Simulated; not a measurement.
# TlRe3: one candidate structure, part 2 of 3

Where does TlRe3 go from the start given, Cu3Au (L1_2) type (Pm-3m, No. 221)?

DFT PBE, scalar-relativistic, plane waves, PAW. The steps go on from the part before.

## 5. Variant: occupations.method tetrahedron_uncorrected, width left out

File input.yaml:

```yaml
crystal:
  lattice:
    - [4.0393064572, 0.0, 0.0]
    - [0.0, 4.0393064572, 0.0]
    - [0.0, 0.0, 4.0393064572]
  atoms:
    - { symbol: Tl, position: [0.0, 0.0, 0.0] }
    - { symbol: Re, position: [0.0, 0.5, 0.5] }
    - { symbol: Re, position: [0.5, 0.0, 0.5] }
    - { symbol: Re, position: [0.5, 0.5, 0.0] }
basis:
  ecutwfc: 420
kpoints:
  mp_grid: { grid: [12, 12, 12] }
hamiltonian:
  xc: pbe
scf:
  occupations: { method: tetrahedron_uncorrected }
output:
  forces: true
  eigenvalues: true
  stress: true
```

The run is started by

```bash
$ dft run input.yaml --threads 1 --pin off --max-ram 2560MiB --backend cpu --events-out ev --progress --plain --runs-dir out
```

Log:

```text
Warning: RAYON_NUM_THREADS=1 ignored (pool sized by the plan → 1); use --threads N
Engine: dft, aarch64-unknown-linux-gnu
Pseudopotentials: kind: paw
Pseudopotential: Tl, paw, valence charge 13, recommended cutoff 420 eV (normal), Tl.paw
Pseudopotential: Re, paw, valence charge 15, recommended cutoff 420 eV (normal), Re.paw
Functional definition: PBE
  parameter kappa = 0.804
  parameter beta = 0.06672455060314922
  exchange = pbe_x(kappa = kappa, mu = beta*pi^2/3)
  correlation = pbe_c(beta = beta)
Crystal: 4 atoms, lattice volume = 65.905 Å³
Basis set: ecut = 420 eV, 1309 PW (Γ), exchange–correlation on 54×54×54 points (8 copies of the dense FFT grid, shifted against one another)
Bands: 35, of which v1, the nominal top of the filled ones, is band 29 counted from 1 (28 counted from 0)
Symmetry: 48 space group operations
Space group: Pm-3m (ITA 221), of the structure as read, at distance tolerance 4.0e-5 Å
k-points: 84 of 1728
Non-local potential: Tl, projectors of the file, l = 0: 2, l = 1: 2, l = 2: 2, l = 3: 1
Non-local potential: Re, projectors of the file, l = 0: 3, l = 1: 2, l = 2: 2, l = 3: 1
PAW form: soft (Blöchl's): semilocal exchange-correlation on the pseudo side does not see the compensation charge
PAW one-centre angular grid: Tl, 590 points (default); XC on 64 Gauss nodes
PAW one-centre angular grid: Re, 590 points (default); XC on 64 Gauss nodes
Initial density: superposition of atomic densities (neutral atoms: chi_scale 0, normalization atom), corrected by the library's trained network
Initial wavefunctions: pseudopotential atomic-orbital guess
Functional: x = pbe(κ = 0.804, μ = 0.2195149727645171), c = pbe(β = 0.06672455060314922)
SCF iter   1: F=—  HF=-44043.898652 eV  |F-HF|=—  |Δ(HF+E_count)|=         —  Δρ=3.61e-3  dr2=7.27e-3  ethr=1.77e-3  ⟨swp⟩=6.1  Hψ=10482  notcnv=0
preconditioner: auto → Kerker (q_TF=auto, 2.671 Å⁻¹)  [metal: no gap  n_scr=18 (ndim 8)  ℏωp=26.7 eV  f_vac=0.000]
SCF iter   2: F=—  HF=-44043.899366 eV  |F-HF|=—  |Δ(HF+E_count)|=   7.13e-4  Δρ=2.14e-3  dr2=2.85e-3  ethr=1.25e-5  ⟨swp⟩=2.1  Hψ=5316  notcnv=0  defer=61
SCF iter   3: F=—  HF=-44043.899208 eV  |F-HF|=—  |Δ(HF+E_count)|=   1.57e-4  Δρ=3.38e-4  dr2=9.53e-5  ethr=4.91e-6  ⟨swp⟩=2.0  Hψ=4215  notcnv=0  defer=67
SCF iter   4: F=—  HF=-44043.899189 eV  |F-HF|=—  |Δ(HF+E_count)|=   1.96e-5  Δρ=1.10e-4  dr2=9.12e-6  ethr=1.64e-7  ⟨swp⟩=2.0  Hψ=4738  notcnv=0  defer=67
SCF iter   5: F=—  HF=-44043.899187 eV  |F-HF|=—  |Δ(HF+E_count)|=   1.37e-6  Δρ=2.76e-5  dr2=3.14e-7  ethr=1.57e-8  ⟨swp⟩=2.0  Hψ=4428  notcnv=0  defer=67
SCF iter   6: F=-44043.899187 eV  HF=-44043.899187 eV  |F-HF|=8.88e-10  |Δ(HF+E_count)|=   5.59e-8  Δρ=5.61e-6  dr2=1.05e-8  ethr=1.72e-10  ⟨swp⟩=5.0  Hψ=10152  notcnv=0
SCF 1 converged in 6 iterations: F = -44043.899187 eV  dr2 = 1.05e-8
SCF converged after 6 iterations
Free energy (F): -44043.899187 eV
Harris-Foulkes:  -44043.899187 eV  (|F-HF|=8.88e-10)
Internal energy: -44043.898993 eV  (E = F + TS)
E sigma→0 (E₀):  -44043.899187 eV
Entropy (-TS):   -0.000194 eV (-0.049 meV/atom)
Fermi energy:    21.463569 eV
--- Per-component energies (eV) ---
  E_band       = -207.249921
  E_kinetic    = 1956.844743
  E_local      = -3125.725006  (includes V_loc(G=0)·N_el)
  E_nonlocal   = 468.056408
  E_hartree    = 1127.301624
  E_xc         = -1437.611672
  E_vxc        = -1048.974638  (∫ρ·V_xc dr)
  E_paw        = -36147.851490  (= ΣΔE_a)
  E_vpaw       = -712.054301  (= ΣTr[D̂ρ^β])
  E_aug_tail   = -0.000165  (compensation charges beyond the density's cutoff)
  E_ewald      = -6884.913436
  E_smearing   = -0.000194  (= −TS)
  E_closure    = -0.000000  (closes the sum)
  Σ components = -44043.899187   (vs F -44043.899187, Δ=0.00e0)
--- Forces (eV/Å), atoms counted from 1 ---
  atom   1  Tl     0.00000000    -0.00000000    -0.00000000
  atom   2  Re     0.00000000     0.00000000     0.00000000
  atom   3  Re     0.00000000    -0.00000000    -0.00000000
  atom   4  Re     0.00000000     0.00000000     0.00000000
  max |Σ_I F_I| component: 6.10e-29 eV/Å
--- Stress (GPa, compression-positive) ---
        0.055431      -0.000000       0.000000
        0.000000       0.055431       0.000000
        0.000000       0.000000       0.055431
  P = ⅓ Tr σ = 0.0554 GPa (0.554 kbar)
--- Band table (eV; the first three rows and the last of 84) ---
  k-point 0: bands = ["-58.8336", "-58.7631", "-58.7631", "-20.9765", "-20.9765", "-20.9765", "-20.6727", "-20.6727", "-20.6727", "-20.3955", "-20.3955", "-20.3955", "8.7401", "8.7401", "8.8873", "8.8873", "8.8873", "9.7998", "14.8177", "17.2673", "17.2673", "17.2673", "17.4607", "17.4607", "21.4125", "21.4125", "21.4125", "21.4548", "21.4548", "21.4548", "23.0593", "23.0593", "24.1973", "24.9829", "24.9829"]
  k-point 1: bands = ["-58.8325", "-58.7642", "-58.7631", "-20.9712", "-20.9712", "-20.9684", "-20.6744", "-20.6744", "-20.6734", "-20.4057", "-20.3996", "-20.3996", "8.7529", "8.7609", "8.8905", "8.8993", "8.8993", "9.8864", "14.8783", "17.2731", "17.2908", "17.2908", "17.3432", "17.5271", "20.7281", "20.7281", "21.1002", "21.4083", "22.0964", "22.0964", "22.9679", "23.0431", "24.0620", "24.9284", "24.9284"]
  k-point 2: bands = ["-58.8294", "-58.7673", "-58.7631", "-20.9557", "-20.9557", "-20.9443", "-20.6797", "-20.6797", "-20.6752", "-20.4352", "-20.4109", "-20.4109", "8.7877", "8.8168", "8.8992", "8.9324", "8.9324", "10.1451", "15.0403", "16.9765", "17.2893", "17.3492", "17.3492", "17.7250", "20.1207", "20.1207", "20.5018", "21.2833", "22.4310", "22.4310", "22.6512", "22.9708", "23.6987", "24.9847", "25.0231"]
  k-point 83: bands = ["-58.7863", "-58.7863", "-58.7863", "-21.0942", "-20.9698", "-20.9698", "-20.9698", "-20.4797", "-20.4797", "-20.4797", "-20.3738", "-20.3738", "8.7649", "8.7649", "8.7649", "9.2157", "9.2157", "12.1985", "16.3980", "16.3980", "16.3980", "19.0258", "19.0258", "19.0258", "19.1794", "19.1794", "19.1794", "21.1706", "21.2792", "21.2792", "21.2792", "22.0943", "22.0943", "24.3123", "24.3123"]
```

It took 9.3 s on 1 thread of Arm Neoverse V1, shared host; peak memory 0.4 GiB.

| run | ending | energy change | pressure (GPa) | gap (eV) | force (eV/Å) | cycles | time |
| --- | --- | --- | --- | --- | --- | --- | --- |
| step 4 | converged | 0 | 0.0 | 0.00 | 0.00 | - | 45 s |
| variant | converged | +12.2 meV/atom (σ→0) | 0.1 | 0.00 | 0.00 | 6 | 9.3 s |

Changing the smearing moves the energy by +12.2 meV/atom (σ→0 values).

## 6. Stability test: the unmoved cell on a coarse mesh (candidate A)

File input.yaml:

```yaml
crystal:
  lattice:
    - [4.0393064572, 0.0, 0.0]
    - [0.0, 4.0393064572, 0.0]
    - [0.0, 0.0, 8.0786129145]
  atoms:
    - { symbol: Tl, position: [0.0, 0.0, 0.5] }
    - { symbol: Tl, position: [0.0, 0.0, 0.0] }
    - { symbol: Re, position: [0.0, 0.5, 0.25] }
    - { symbol: Re, position: [0.0, 0.5, 0.75] }
    - { symbol: Re, position: [0.5, 0.0, 0.25] }
    - { symbol: Re, position: [0.5, 0.0, 0.75] }
    - { symbol: Re, position: [0.5, 0.5, 0.5] }
    - { symbol: Re, position: [0.5, 0.5, 0.0] }
basis:
  ecutwfc: 420
kpoints:
  mp_grid: { grid: [6, 6, 4] }
hamiltonian:
  xc: pbe
scf:
  occupations: { method: gaussian, width: 0.1 }
output:
  forces: true
  stress: true
  eigenvalues: true
```

The run is started by

```bash
$ dft run input.yaml --threads 1 --pin off --max-ram 2560MiB --backend cpu --events-out ev --progress --plain --runs-dir out
```

Log (excerpt; [...] marks lines left out):

```text
Warning: RAYON_NUM_THREADS=1 ignored (pool sized by the plan → 1); use --threads N
[...]
[... 4 set-up lines as earlier in the session ...]
[...]
Crystal: 8 atoms, lattice volume = 131.811 Å³
[...]
  atom   5  Re     0.00000000     0.00000000     0.00000000
  atom   6  Re     0.00000000     0.00000000     0.00000000
  atom   7  Re     0.00000000     0.00000000     0.00000000
  atom   8  Re     0.00000000     0.00000000     0.00000000
[...]
--- Stress (GPa, compression-positive) ---
        0.004646       0.000000       0.000000
        0.000000       0.004646       0.000000
        0.000000       0.000000      -0.003311
  P = ⅓ Tr σ = 0.0020 GPa (0.020 kbar)
--- Band table (eV; the first three rows and the last of 30) ---
[...]
```

Run time: 15 s. Hardware: 1 thread of Arm Neoverse V1, shared host; peak memory 0.49 GiB.

The cell is 2 times the relaxed one, so that distortions of longer period can show.

(Part 2 of 3 ends here.)
